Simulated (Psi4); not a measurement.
**CsCl (SMILES [Cl][Cs]) at AQCC/def2-TZVP (Cholesky decomposition, core potential)**

What is the energy change on altering one bond length of CsCl at AQCC/def2-TZVP (Cholesky decomposition, core potential)? Input form: a Python script.

The results are computed with Psi4 1.11.

1 further run of the same task is left out (it didn't finish).

### 1 The molecule

CsCl: 2 atoms, total charge 0, spin state singlet. SMILES: `[Cl][Cs]`. Geometry: the measured bond length.

Bond lengths: Cl1–Cs2 2.906 Å.

### 2 The energy at AQCC/def2-TZVP (Cholesky decomposition, core potential)

Input file job.py:

```python
import psi4

psi4.set_memory(1600000000)
psi4.set_num_threads(1)
psi4.set_output_file('clcs.out', False)

geom = psi4.geometry("""
Cl     0.00000000     0.00000000     0.00000000
Cs     0.00000000     0.00000000     5.49205812
units bohr
symmetry c1
no_reorient
no_com
""")

psi4.set_options({
    'basis': 'def2-TZVP',
    'scf_type': 'cd',
    'num_frozen_docc': 5,
})

energy_value = psi4.energy("aqcc")
print('E =', round(energy_value, 9))
```

Run with:

```console
$ python job.py
```

clcs.out:

```text
[...]
    !!!  WARNING: ECP capability is in beta. Please check occupations closely.  !!!
[...]
  Running in c1 symmetry.
[...]
  Nuclear repulsion =   27.858408752600745
[...]
  Multiplicity = 1
[...]
  Nalpha       = 13
  Nbeta        = 13
[...]
    Number of basis functions: 66
[...]
   @RHF iter   1:  -479.39600610434871   -7.73213e-01   4.75552e-03 ADIIS/DIIS
[...]
   @RHF iter  10:  -479.45146045517464   -2.27374e-12   3.73340e-09 DIIS
[...]
    Orbital Energies [Eh]
    ---------------------
    Doubly Occupied:
       1A   -104.675353     2A    -10.403809     3A     -7.870273
       4A     -7.870097     5A     -7.870097     6A     -1.304936
       7A     -0.923288     8A     -0.672425     9A     -0.672425
      10A     -0.664139    11A     -0.332013    12A     -0.331146
      13A     -0.331146
[...]
  @RHF Final Energy:  -479.45146045517464
   => Energetics <=
    Nuclear Repulsion Energy =             27.8584087526007451
    One-Electron Energy =                -726.7774440458911158
    Two-Electron Energy =                 219.4675748381156666
    Total Energy =                       -479.4514604551746970
[...]
 Multipole Moments:
 ------------------------------------------------------------------------------------
     Multipole            Electronic (a.u.)      Nuclear  (a.u.)        Total (a.u.)
 ------------------------------------------------------------------------------------
 L = 1.  Multiply by 2.5417464519 to convert [e a0] to [Debye]
 Dipole X            :         -0.0000000            0.0000000           -0.0000000
 Dipole Y            :          0.0000000            0.0000000            0.0000000
 Dipole Z            :        -45.1594528           49.4285231            4.2690703
 Magnitude           :                                                    4.2690703
[...]
      * SCS-MP2 total energy:                 -479.738271360399
[...]
      * MP2 total energy:                     -479.747981486720
[...]
```

Standard output:

```text
E = -479.768132326
```

Wall time 6.9 s (1 thread of Intel Xeon Platinum 8259CL at 2.50GHz (Skylake/Cascade Lake), shared host); peak memory 0.36 GiB.

### 3 The distorted shape at the same level

Input file run.py:

```python
import psi4

psi4.set_memory('1600 MB')
psi4.set_num_threads(1)
psi4.set_output_file('output.dat', False)

molecule = psi4.geometry("""
Cl     0.000000     0.000000    -0.290628
Cs     0.000000     0.000000     2.906272
symmetry c1
no_reorient
no_com
""")

psi4.set_options({
    'basis': 'def2-TZVP',
    'reference': 'rhf',
    'scf_type': 'cd',
    'num_frozen_docc': 5,
})

result, w = psi4.energy("aqcc", molecule=molecule, return_wfn=True)
print('E =', round(result, 9))
```

Run with:

```console
$ python run.py
```

output.dat:

```text
[...]
    !!!  WARNING: ECP capability is in beta. Please check occupations closely.  !!!
[...]
  Running in c1 symmetry.
[...]
  Nuclear repulsion =   25.325819773064531
[...]
  Multiplicity = 1
[...]
  Nalpha       = 13
  Nbeta        = 13
[...]
    Number of basis functions: 66
[...]
   @RHF iter   1:  -479.39678952118834   -8.27737e-01   4.70492e-03 DIIS/ADIIS
[...]
   @RHF iter  10:  -479.45105934497201   -5.11591e-12   5.04573e-09 DIIS
[...]
    Orbital Energies [Eh]
    ---------------------
    Doubly Occupied:
       1A   -104.664017     2A    -10.391136     3A     -7.857629
       4A     -7.857536     5A     -7.857536     6A     -1.321021
       7A     -0.902794     8A     -0.687809     9A     -0.687809
      10A     -0.678461    11A     -0.320606    12A     -0.314812
      13A     -0.314811
[...]
  @RHF Final Energy:  -479.45105934497201
   => Energetics <=
    Nuclear Repulsion Energy =             25.3258197730645307
    One-Electron Energy =                -721.8418019365774398
    Two-Electron Energy =                 217.0649228185409356
    Total Energy =                       -479.4510593449720091
[...]
 Multipole Moments:
 ------------------------------------------------------------------------------------
     Multipole            Electronic (a.u.)      Nuclear  (a.u.)        Total (a.u.)
 ------------------------------------------------------------------------------------
 L = 1.  Multiply by 2.5417464519 to convert [e a0] to [Debye]
 Dipole X            :         -0.0000000            0.0000000           -0.0000000
 Dipole Y            :          0.0000000            0.0000000            0.0000000
 Dipole Z            :        -35.1364185           40.0919986            4.9555801
 Magnitude           :                                                    4.9555801
[...]
      * SCS-MP2 total energy:                 -479.736062688590
[...]
      * MP2 total energy:                     -479.745203585196
[...]
```

On the terminal:

```text
E = -479.766044035
```

Run time: 6.9 s. Hardware: 1 thread of Intel Xeon Platinum 8259CL at 2.50GHz (Skylake/Cascade Lake), shared host; peak memory 0.36 GiB.

### 4 What came out

Level: AQCC/def2-TZVP (Cholesky decomposition, core potential), 5 core orbitals frozen.

```
                                                           quantity          value
                                          first shape: total energy  -479.76813 Eh
                   first shape: HOMO energy (Hartree–Fock orbitals)       -9.01 eV
                   first shape: LUMO energy (Hartree–Fock orbitals)       -0.17 eV
                 first shape: HOMO–LUMO gap (Hartree–Fock orbitals)        8.84 eV
           first shape: correlation energy (5 core orbitals frozen)     -316.7 mEh
                                      distorted shape: total energy  -479.76604 Eh
               distorted shape: HOMO energy (Hartree–Fock orbitals)       -8.57 eV
               distorted shape: LUMO energy (Hartree–Fock orbitals)       -0.31 eV
             distorted shape: HOMO–LUMO gap (Hartree–Fock orbitals)        8.25 eV
       distorted shape: correlation energy (5 core orbitals frozen)     -315.0 mEh
energy change with the Cl1–Cs2 bond stretched from 2.906 to 3.197 Å       0.057 eV
```

In words: With the Cl1–Cs2 bond stretched from 2.906 to 3.197 Å the energy rises by 0.06 eV (5.5 kJ/mol). The first shape isn't relaxed at this level, so the change isn't measured from a minimum.
